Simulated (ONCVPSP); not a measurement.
# Bromine: generating and testing an ONCV potential

Do these settings give a usable potential? It is generated, then checked for transferability, scattering, ghosts and hardness.

Program: ONCVPSP 4.0.1.1 (patched build). Reference atom: PBE, scalar-relativistic, spherical and spin-unpolarised. All values are calculated.

**1. Starting point**

The settings as typed:

* element: bromine (Br, Z = 35)
* type: optimised norm-conserving Vanderbilt (ONCV)
* frozen core: [Ne]
* valence charge: 25
* reference configuration: 3s2 3p6 3d10 4s2 4p5
* partial waves: 3s+4s: rc 0.70 bohr, ncon 3, nbas 6, qcut 17.9 1/bohr, 2 projectors; 3p+4p: rc 0.95 bohr, ncon 3, nbas 6, qcut 17.1 1/bohr, 2 projectors; 3d: rc 1.00 bohr, ncon 4, nbas 8, qcut 14.3 1/bohr, 3 projectors, debl 1.9 Ha
* local potential: polynomial inside 0.55 bohr (lpopt 5, dvloc0 0 Ha)
* core correction: Teter function, fcfact 5.75, rcfact 1.55

The outer shells as boxes (Hund's rule for the drawing; the calculation is spin-unpolarised):

```
[Ne] core
3s [↑↓]
3p [↑↓][↑↓][↑↓]
3d [↑↓][↑↓][↑↓][↑↓][↑↓]
4s [↑↓]
4p [↑↓][↑↓][↑ ]
```

The nodes and maxima of the atom's own shells, from an earlier all-electron run, set the scale for the radii.

All-electron outer shells of the reference configuration (PBE, scalar-relativistic, ld1.x):

| shell | level (eV) | outermost node (bohr) | outermost maximum (bohr) |
| --- | --- | --- | --- |
| 2s | -1733.10 | 0.06 | 0.16 |
| 2p | -1528.56 | – | 0.13 |
| 3s | -238.08 | 0.23 | 0.48 |
| 3p | -173.49 | 0.21 | 0.48 |
| 3d | -66.72 | – | 0.43 |
| 4s | -20.13 | 0.67 | 1.41 |
| 4p | -7.86 | 0.70 | 1.66 |

**2. Generating the potential**

File Br.dat:

```
# ATOM AND REFERENCE CONFIGURATION
# atsym  z   nc   nv     iexc    psfile
  Br 35.00    3    5        4      upf
#
#   n    l    f
    1    0    2.00
    2    0    2.00
    2    1    6.00
    3    0    2.00
    3    1    6.00
    3    2   10.00
    4    0    2.00
    4    1    5.00
#
# PSEUDOPOTENTIAL AND OPTIMIZATION
# lmax
    2
#
#   l,   rc,      ep,       ncon, nbas, qcut
    0    0.70    0.00    3    6   17.90
    1    0.95    0.00    3    6   17.10
    2    1.00    0.00    4    8   14.30
#
# LOCAL POTENTIAL
# lloc, lpopt,  rc(5),   dvloc0
    4    5    0.55    0.00
#
# VANDERBILT-KLEINMAN-BYLANDER PROJECTORs
# l, nproj, debl
    0    2    3.00
    1    2    3.50
    2    3    1.90
#
# MODEL CORE CHARGE
# icmod, fcfact, rcfact
    3    5.75    1.55
#
# LOG DERIVATIVE ANALYSIS
# epsh1, epsh2, depsh
  -10.00    5.00    0.04
#
# OUTPUT GRID
# rlmax, drl
    6.00    0.01
#
# TEST CONFIGURATIONS
# ncnf
    4
# nvcnf
#   n    l    f
    5
    3    0    2.00
    3    1    6.00
    3    2   10.00
    4    0    2.00
    4    1    4.00
#
    5
    3    0    2.00
    3    1    6.00
    3    2   10.00
    4    0    2.00
    4    1    3.00
#
    5
    3    0    2.00
    3    1    6.00
    3    2   10.00
    4    0    2.00
    4    1    2.00
#
    5
    3    0    1.00
    3    1    6.00
    3    2   10.00
    4    0    2.00
    4    1    5.00
#
```

Run with:

```sh
$ oncvpsp.x < Br.dat > Br.out
```

What the program wrote to Br.out (without the consistency checks and plot data):

```text
ONCVPSP  (Optimized Norm-Conservinng Vanderbilt PSeudopotential)
scalar-relativistic version 4.0.1.1, modified

#   n    l    f        energy (Ha)
    1    0    2.00    -4.8943222E+02
    2    0    2.00    -6.3690277E+01
    2    1    6.00    -5.6173473E+01
    3    0    2.00    -8.7490983E+00
    3    1    6.00    -6.3757134E+00
    3    2   10.00    -2.4518416E+00
    4    0    2.00    -7.3992800E-01
    4    1    5.00    -2.8883916E-01

Reference configufation results
  iterations    24
  all-electron total energy (Ha)   -2.60641272D+03

Begin loop to  construct optimized pseudo wave functions
and semi-local pseudopoentials for all angular momenta

Calculating optimized projector #   1

 for l=   0

    Fraction of norm inside rc  0.792367
    Optimizing pswf for qcut=  17.88 a_B^-1,  ecut= 159.84 Ha
    Residual kinetic energy error=  7.28D-06 Ha

    Energy error per electron        Cutoff
         Ha          eV             Ha
         0.01000     0.27211       97.83
         0.00100     0.02721      119.91
         0.00010     0.00272      136.98
         0.00001     0.00027      154.76

Calculating optimized projector #   2

 for l=   0

    Fraction of norm inside rc  0.047475
    Optimizing pswf for qcut=  17.88 a_B^-1,  ecut= 159.84 Ha
    Residual kinetic energy error=  1.02D-06 Ha

    Energy error per electron        Cutoff
         Ha          eV             Ha
         0.01000     0.27211       81.08
         0.00100     0.02721      108.45
         0.00010     0.00272      129.67
         0.00001     0.00027      145.98

Calculating optimized projector #   1

 for l=   1

    Fraction of norm inside rc  0.941811
    Optimizing pswf for qcut=  17.09 a_B^-1,  ecut= 146.00 Ha
    Residual kinetic energy error=  4.74D-09 Ha

    Energy error per electron        Cutoff
         Ha          eV             Ha
         0.01000     0.27211       62.93
         0.00100     0.02721       78.32
         0.00010     0.00272       92.02
         0.00001     0.00027      102.80

Calculating optimized projector #   2

 for l=   1

    Fraction of norm inside rc  0.044769
    Optimizing pswf for qcut=  17.09 a_B^-1,  ecut= 146.00 Ha
    Residual kinetic energy error=  1.48D-09 Ha

    Energy error per electron        Cutoff
         Ha          eV             Ha
         0.01000     0.27211       47.78
         0.00100     0.02721       65.35
         0.00010     0.00272       81.27
         0.00001     0.00027       95.77

WARNING wellstate: negative energy specified for n= 4 l=  2
WARNING scattering state with energy  0.25000000
WARNING will be used for the first projector

   Wellstate for l =  2  n =  4
     eigenvalue =   0.2500
     asymptotic potential =   0.7500
     half-point radius =  5.8980

   Wellstate for l =  2  n =  5
     eigenvalue =   2.1500
     asymptotic potential =   2.6500
     half-point radius =  2.9922

Calculating optimized projector #   1

 for l=   2

    Fraction of norm inside rc  0.910453
    Optimizing pswf for qcut=  14.28 a_B^-1,  ecut= 101.95 Ha
    Residual kinetic energy error=  2.10D-04 Ha

    Energy error per electron        Cutoff
         Ha          eV             Ha
         0.01000     0.27211       82.90
         0.00100     0.02721       94.12
         0.00010     0.00272      141.39
         0.00001     0.00027      255.32

Calculating optimized projector #   2

 for l=   2

    Fraction of norm inside rc  0.014031
    Optimizing pswf for qcut=  14.28 a_B^-1,  ecut= 101.95 Ha
    Residual kinetic energy error=  2.92D-05 Ha

    Energy error per electron        Cutoff
         Ha          eV             Ha
         0.01000     0.27211       63.56
         0.00100     0.02721       81.61
         0.00010     0.00272       95.27
         0.00001     0.00027      130.48

Calculating optimized projector #   3

 for l=   2

    Fraction of norm inside rc  0.045172
    Optimizing pswf for qcut=  14.28 a_B^-1,  ecut= 101.95 Ha
    Residual kinetic energy error=  2.16D-04 Ha

    Energy error per electron        Cutoff
         Ha          eV             Ha
         0.01000     0.27211       77.60
         0.00100     0.02721       93.34
         0.00010     0.00272      107.62
         0.00001     0.00027      194.54

Construct Vanderbilt / Kleinmman-Bylander projectors

B matrix Hermiticity error, ll=   0
   1   2    2.2926E-03

  Orthonormal projector coefficients  5.1560E+01  5.3436E+00

B matrix Hermiticity error, ll=   1
   1   2    1.1701E-03

  Orthonormal projector coefficients  1.6392E+01  2.2630E+00

B matrix Hermiticity error, ll=   2
   1   2    2.5134E-04
   1   3   -6.9955E-04
   2   3    5.0598E-05

  Orthonormal projector coefficients  2.0627E+02 -1.0807E+01 -7.2257E+00

Model core correction analysis
  based on d2Exc/dn_idn_j

d2excae - all-electron derivatives

   -5.104119D-02   -4.817912D-02   -4.035441D-02   -3.788387D-03
   -2.110716D-03
   -4.817923D-02   -4.732614D-02   -4.007388D-02   -4.218683D-03
   -2.388674D-03
   -4.035470D-02   -4.007405D-02   -4.098643D-02   -5.833208D-03
   -3.229750D-03
   -3.788300D-03   -4.218567D-03   -5.833024D-03   -3.015719D-02
   -2.413410D-02
   -2.110716D-03   -2.388663D-03   -3.229719D-03   -2.413425D-02
   -2.359309D-02

d2excps - pseudofunction derivatives with no core correction

   -5.019300D-02   -4.913136D-02   -4.466924D-02   -4.111572D-03
   -2.418789D-03
   -4.913132D-02   -4.880380D-02   -4.320547D-02   -4.715716D-03
   -2.731053D-03
   -4.466933D-02   -4.320554D-02   -4.222255D-02   -5.824558D-03
   -3.186128D-03
   -4.111497D-03   -4.715632D-03   -5.824371D-03   -3.015772D-02
   -2.415726D-02
   -2.418794D-03   -2.731066D-03   -3.186096D-03   -2.415741D-02
   -2.361477D-02

rms 2nd derivative error    1.602795E-03

rmatch, rhocmatch    0.2797  157.5016

Teter function model core charge with specified parameters

d2excps - pseudofunction derivatives with core correction

   -4.565042D-02   -4.377106D-02   -4.229843D-02   -3.535655D-03
   -1.983609D-03
   -4.377113D-02   -4.236247D-02   -4.052737D-02   -4.041078D-03
   -2.207326D-03
   -4.229846D-02   -4.052732D-02   -4.095954D-02   -5.504360D-03
   -2.961998D-03
   -3.535559D-03   -4.040956D-03   -5.504170D-03   -3.008992D-02
   -2.410497D-02
   -1.983599D-03   -2.207309D-03   -2.961963D-03   -2.410511D-02
   -2.357330D-02

rms 2nd derivative error    2.011817E-03

Pseudoatom total energy -406.034769

Diagnostic tests using Vanderbilt-Kleinman-Bylander pseudopotentials
  1 or more projectors used as specified by nproj input data

   l    rcore       rmatch      e in        delta e   norm test  slope test

   0   0.7028378   0.7241775  -8.7490983  -0.0000975   1.0003894   1.0004482
   0   0.7028378   0.7241775  -0.7399280   0.0000854   1.0002746   1.0002207

   1   0.9535691   0.9825215  -6.3757134   0.0000486   1.0003289   1.0003396
   1   0.9535691   0.9825215  -0.2888392   0.0000423   1.0001457   1.0001047

   2   1.0003132   1.0306849  -2.4518416  -0.0000215   1.0003041   1.0003417
   2   1.0003132   1.0306849   0.2500000   0.0000465   1.0004977   1.0004977
   2   1.0003132   1.0306849   2.1500000   0.0001788   1.0004659   1.0004659

 Testing for bound ghosts
   n   l    E NL Schr. Eq   E Basis Diag.   E Cutoff

   1   0       -8.749196       -8.749003    257.08
   2   0       -0.739843       -0.041597    257.08

   2   1       -6.375665       -6.375640    171.86
   3   1       -0.288797       -0.030631    171.86

   3   2       -2.451863       -2.451709    444.05

 Testing for highly-localized positive-energy ghosts
       l    <radius>/rc     E Basis Diag.   E Cutoff

       0        0.939034       46.818556    257.08  WARNING - GHOST(+)

       2        0.548625      455.409833    444.05  WARNING - GHOST(+)

Test configuration 0

   n   l     f        eae           eps        diff
   1   0  2.0000 -489.43222259
   2   0  2.0000  -63.69027665
   2   1  6.0000  -56.17347329
   3   0  2.0000   -8.74909825   -8.74919572   -9.75D-05
   3   1  6.0000   -6.37571341   -6.37566478    4.86D-05
   3   2 10.0000   -2.45184156   -2.45186309   -2.15D-05
   4   0  2.0000   -0.73992800   -0.73984265    8.54D-05
   4   1  5.0000   -0.28883916   -0.28879682    4.23D-05

    Total energies and differences
      AE_ref= -2.60641272D+03  AE_tst= -2.60641272D+03  dif=  0.00D+00
      PS_ref= -4.06034769D+02  PS_tst= -4.06034769D+02  dif= -1.14D-13
      PSP excitation error=  1.14D-13

Test configuration 1

   n   l     f        eae           eps        diff
   1   0  2.0000 -489.85009186
   2   0  2.0000  -64.10483209
   2   1  6.0000  -56.58846601
   3   0  2.0000   -9.16127904   -9.16157239   -2.93D-04
   3   1  6.0000   -6.78781641   -6.78796701   -1.51D-04
   3   2 10.0000   -2.86339271   -2.86336259    3.01D-05
   4   0  2.0000   -1.11700682   -1.11691006    9.68D-05
   4   1  4.0000   -0.64203818   -0.64198239    5.58D-05

    Total energies and differences
      AE_ref= -2.60641272D+03  AE_tst= -2.60595137D+03  dif=  4.61D-01
      PS_ref= -4.06034769D+02  PS_tst= -4.05573385D+02  dif=  4.61D-01
      PSP excitation error= -3.00D-05

Test configuration 2

   n   l     f        eae           eps        diff
   1   0  2.0000 -490.33541981
   2   0  2.0000  -64.58373501
   2   1  6.0000  -57.06818863
   3   0  2.0000   -9.63552652   -9.63622651   -7.00D-04
   3   1  6.0000   -7.26187731   -7.26244308   -5.66D-04
   3   2 10.0000   -3.33636511   -3.33627556    8.95D-05
   4   0  2.0000   -1.53753508   -1.53744944    8.56D-05
   4   1  3.0000   -1.03727758   -1.03722802    4.96D-05

    Total energies and differences
      AE_ref= -2.60641272D+03  AE_tst= -2.60511493D+03  dif=  1.30D+00
      PS_ref= -4.06034769D+02  PS_tst= -4.04736861D+02  dif=  1.30D+00
      PSP excitation error= -1.17D-04

Test configuration 3

   n   l     f        eae           eps        diff
   1   0  2.0000 -490.87923066
   2   0  2.0000  -65.11756358
   2   1  6.0000  -57.60327114
   3   0  2.0000  -10.16203841  -10.16339697   -1.36D-03
   3   1  6.0000   -7.78806765   -7.78930705   -1.24D-03
   3   2 10.0000   -3.86086265   -3.86071635    1.46D-04
   4   0  2.0000   -1.99197313   -1.99193760    3.55D-05
   4   1  2.0000   -1.46583636   -1.46582911    7.25D-06

    Total energies and differences
      AE_ref= -2.60641272D+03  AE_tst= -2.60386608D+03  dif=  2.55D+00
      PS_ref= -4.06034769D+02  PS_tst= -4.03487837D+02  dif=  2.55D+00
      PSP excitation error= -2.93D-04

Test configuration 4

   n   l     f        eae           eps        diff
   1   0  2.0000 -490.62065212
   2   0  2.0000  -64.75317917
   2   1  6.0000  -57.24718053
   3   0  1.0000   -9.66671538   -9.67969774   -1.30D-02
   3   1  6.0000   -7.28560673   -7.29824988   -1.26D-02
   3   2 10.0000   -3.34708704   -3.33958764    7.50D-03
   4   0  2.0000   -1.21921232   -1.21953173   -3.19D-04
   4   1  5.0000   -0.71050121   -0.71074540   -2.44D-04

    Total energies and differences
      AE_ref= -2.60641272D+03  AE_tst= -2.59721605D+03  dif=  9.20D+00
      PS_ref= -4.06034769D+02  PS_tst= -3.96828868D+02  dif=  9.21D+00
      PSP excitation error= -9.23D-03
```

Run time: 3.4 s. Hardware: 1 thread of Intel Xeon 6975P-C, shared host.

The projector energies used in the d channel were -2.452, 0.250, 2.150 Ha; the program set a typed value aside.

All-electron and pseudo partial waves u(r) = r·R(r), from the program's wave files:

```
r (bohr)    3s AE   3s PS   3d AE   3d PS
   0.050   0.0976  0.0600  0.0512  0.0060
   0.100  -0.6886  0.1527  0.2434  0.0456
   0.150  -0.7702  0.2990  0.5093  0.1432
   0.200  -0.3550  0.5009  0.7723  0.3066
   0.250   0.2190  0.7415  0.9895  0.5267
   0.300   0.7438  0.9900  1.1460  0.7778
   0.350   1.1357  1.2118  1.2435  1.0258
   0.400   1.3785  1.3776  1.2891  1.2356
   0.450   1.4935  1.4720  1.2939  1.3821
   0.500   1.5092  1.4920  1.2681  1.4514
   0.550   1.4565  1.4483  1.2212  1.4461
   0.600   1.3606  1.3581  1.1603  1.3798
   0.650   1.2406  1.2399  1.0910  1.2723
   0.700   1.1105  1.1101  1.0175  1.1460
   0.750   0.9799  0.9795  0.9427  1.0197
   0.800   0.8547  0.8544  0.8688  0.9060
   0.850   0.7386  0.7383  0.7972  0.8104
   0.900   0.6333  0.6331  0.7289  0.7316
   0.950   0.5396  0.5394  0.6644  0.6644
   1.000   0.4573  0.4571  0.6042  0.6040
   1.050   0.3858  0.3856  0.5483  0.5481
   1.100   0.3242  0.3241  0.4967  0.4965
   1.150   0.2715  0.2714  0.4493  0.4491
   1.200   0.2268  0.2267  0.4059  0.4058
   1.250   0.1889  0.1888  0.3664  0.3662
   1.300   0.1571  0.1570  0.3304  0.3303
```

Densities times 4π (e/bohr³); a dash where the program caps the true core:

```
r (bohr)  pseudo valence  true core  model core
   0.050           8.301          –       868.3
   0.150           54.39          –       617.5
   0.250           132.6      297.5       305.1
   0.350           188.6      33.45       98.58
   0.450           178.2      3.421        18.2
   0.550           122.1     0.3395       1.304
   0.650           66.64    0.03325   0.0005932
   0.750           32.64   0.003276     0.01575
   0.850           16.45  0.0003225    0.000229
   0.950           9.352  3.235e-05   0.0008637
   1.050           6.002  3.305e-06   7.674e-05
   1.150           4.292      3e-07   8.069e-05
   1.250            3.34          0    2.26e-05
```

**3. The configuration tests of the same run**

Energies count from the reference configuration 3s2 3p6 3d10 4s2 4p5; the error is all-electron less pseudo.

```csv
valence configuration,charge,ΔE all-electron (eV),error AE − PS (meV)
3s2 3p6 3d10 4s2 4p4,+1,12.554,-0.8
3s2 3p6 3d10 4s2 4p3,+2,35.315,-3.2
3s2 3p6 3d10 4s2 4p2,+3,69.298,-8.0
3s1 3p6 3d10 4s2 4p5,+1,250.254,-251
```

**4. Does it scatter like the atom?**

Taken from the files of the generation run. The phase is arctan(r·R′/R) of the radial function R, unwrapped, with energies in Ha. A pole is an energy at which the radial function vanishes at the test radius. The pseudo phase is shifted by a multiple of π to meet the all-electron one at the reference energy. Levels narrower than the energy grid can be missing from the poles. The last column is the largest difference on the grid between −0.5 and +0.5 Ha.

| channel | radius (bohr) | reference (Ha) | poles AE | poles PS | window around the reference with phases within 0.05 rad (Ha) | largest difference near zero (rad) |
| --- | --- | --- | --- | --- | --- | --- |
| s | 0.71 | -0.74 | -2.79 | -2.79 | the whole range | 0.000 |
| p | 0.97 | -0.29 | -5.25 | -5.25 | the whole range | 0.000 |
| d | 1.01 | -2.45 | -1.50 | -1.50 | the whole range | 0.000 |

Phases (rad) along the scan:

```
E (Ha)    p AE    p PS   s AE   s PS
 -9.96   1.028   1.028  2.096  2.096
 -9.16   0.875   0.875  1.973  1.973
 -8.36   0.525   0.525  1.879  1.879
 -7.56  -0.341  -0.340  1.807  1.807
 -6.76  -1.126  -1.126  1.749  1.749
 -5.96  -1.435  -1.435  1.702  1.702
 -5.16  -1.583  -1.583  1.662  1.662
 -4.36  -1.675  -1.675  1.627  1.627
 -3.56  -1.744  -1.744  1.597  1.597
 -2.76  -1.806  -1.806  1.570  1.570
 -1.96  -1.868  -1.868  1.545  1.545
 -1.16  -1.935  -1.935  1.522  1.522
 -0.36  -2.017  -2.017  1.500  1.500
  0.44  -2.122  -2.122  1.478  1.478
  1.24  -2.268  -2.268  1.457  1.457
  2.04  -2.482  -2.482  1.436  1.436
  2.84  -2.798  -2.798  1.415  1.415
  3.64  -3.210  -3.210  1.393  1.393
  4.44  -3.614  -3.615  1.370  1.370
```

**5. Plane-wave cutoff and ghosts**

Read off the output, the cutoffs (Ha) at which the residual kinetic energy of the hardest occupied pseudo-wave falls to 1 and 0.1 mHa per electron: 120 Ha and 141 Ha.

The program's own ghost test: no bound ghost flagged; GHOST(+) flagged for s at 1274.0 eV, d at 12392.3 eV.

Cutoff (Ha) at which the first wave of each channel reaches a given error (Ha per electron):

```
  error      s      p      d
1.0e-02   97.8   62.9   82.9
3.2e-03  109.8   70.7   88.8
1.0e-03  119.9   78.3   94.1
3.2e-04  129.5   85.1  100.2
1.0e-04  137.0   92.0  141.4
3.2e-05  145.8   97.6  229.2
1.0e-05  154.8  102.8  255.3
```

**6. Outcome**

| quantity | value |
| --- | --- |
| cutoffs for 1 and 0.1 mHa per electron, occupied waves | 120 Ha and 141 Ha |
| bound ghosts | none found |
| GHOST(+) flags | s at 1274 eV (1 near or above the test basis's cutoff) |
| largest test error (AE − PS) | -251 meV, for 3s1 3p6 3d10 4s2 4p5 |
| largest phase difference near zero energy, channels read | 0.000 rad |
| rms error of d²Exc/dn², without and with the model core | 1.60 and 2.01 mHa |
| projector energies reset by the program | d: -2.452, 0.250, 2.150 Ha |

In words: The worst unpolarised test, 3s1 3p6 3d10 4s2 4p5, is off by 251 meV on 250.3 eV; by total energies transferability rates as fair for so large an energy. That test lies far up in energy; among those under 40 eV, nearer to bonding, the largest error is 3.2 meV. By its cutoff, 120 Ha for the looser tolerance, it is very hard. It is free of bound ghosts as far as tested. Near zero energy the phases of the channels with partial waves agree within 0.001 rad. The program also flags highly localised states, GHOST(+) (s). All of this concerns the isolated atom, not yet a solid.
